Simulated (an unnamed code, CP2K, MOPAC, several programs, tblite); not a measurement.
Energy against volume for RbCaBr3, cubic perovskite, at fixed shape and fractional coordinates, computed by several methods (PBE and r2SCAN, where shown, with plane waves in the unnamed code); the cell shown is that of r2SCAN. Space group Pm-3m (No. 221), cubic; a = 5.675 Å in the conventional setting, 36.55 Å³ an atom. Around Rb lie 12 Br at 4.01 Å; around Ca lie 6 Br at 2.84 Å; around Br lie 2 Ca at 2.84 Å and 4 Rb at 4.01 Å. These are computed values for a spin-unpolarised cell that may be hypothetical; none is a measurement. Energies count from each curve's lowest point; fits are third-order Birch-Murnaghan.

```
Rb Ca Br
1.0
     5.67466    0.00000    0.00000
     0.00000    5.67466    0.00000
     0.00000    0.00000    5.67466
Rb Ca Br
1 1 3
Direct
  0.00000 0.00000 0.00000
  0.50000 0.50000 0.50000
  0.50000 0.50000 0.00000
  0.50000 0.00000 0.50000
  0.00000 0.50000 0.50000
```

PBE/SZV (CP2K), on the shape of the cell shown:

| V (Å³/atom) | E (meV/atom) |
| --- | --- |
| 32.161 | 212.65 |
| 34.354 | 111.82 |
| 36.547 | 49.13 |
| 38.740 | 14.31 |
| 40.933 | 0.00 |

The lowest point is an end point, so the minimum isn't bracketed.

GFN2-xTB (tblite), on the shape of the cell shown, as a cluster of 40 atoms at the zone centre:
```tsv
V (Å³/atom)	E (meV/atom)
32.161	177.16
34.354	115.90
36.547	70.76
38.740	16.66
40.933	0.00
```
The lowest point is an end point, so the minimum isn't bracketed.

light PBE (260 eV, its own mesh), on the shape of the cell shown:
```csv
V (Å³/atom),E (meV/atom)
33.623,35.92
35.085,20.37
36.547,4.05
38.009,5.35
39.471,0.00
40.933,16.79
```
The points scatter about a smooth fit, as a low cutoff and a light mesh can make them, so no fit is quoted.

Problem. PBE/DZVP (CP2K), on the shape of the cell shown, gives
```
V (Å³/atom)  E (meV/atom)
     32.161         73.44
     34.354         24.72
     36.547          2.71
     38.740          0.00
     40.933         11.28
```
What equilibrium volume and bulk modulus follow?

Solution. V₀ = 37.99 Å³ an atom and B₀ = 20 GPa.

PM7 (MOPAC), on the shape of the cell shown, as a cluster of 40 atoms at the zone centre:
```csv
V (Å³/atom),E (meV/atom)
32.161,31.15
34.354,0.00
36.547,17.46
38.740,67.16
40.933,145.97
```
The points scatter about a smooth fit, so no fit is quoted.

Wall times, where recorded: PBE single point in the unnamed code (6 runs, 5 atoms), 0.95 to 1.5 s each on 2 threads. They ran on Intel Xeon Platinum 8175M (Skylake/Cascade Lake). The hosts were shared, and the unnamed code was a development build.
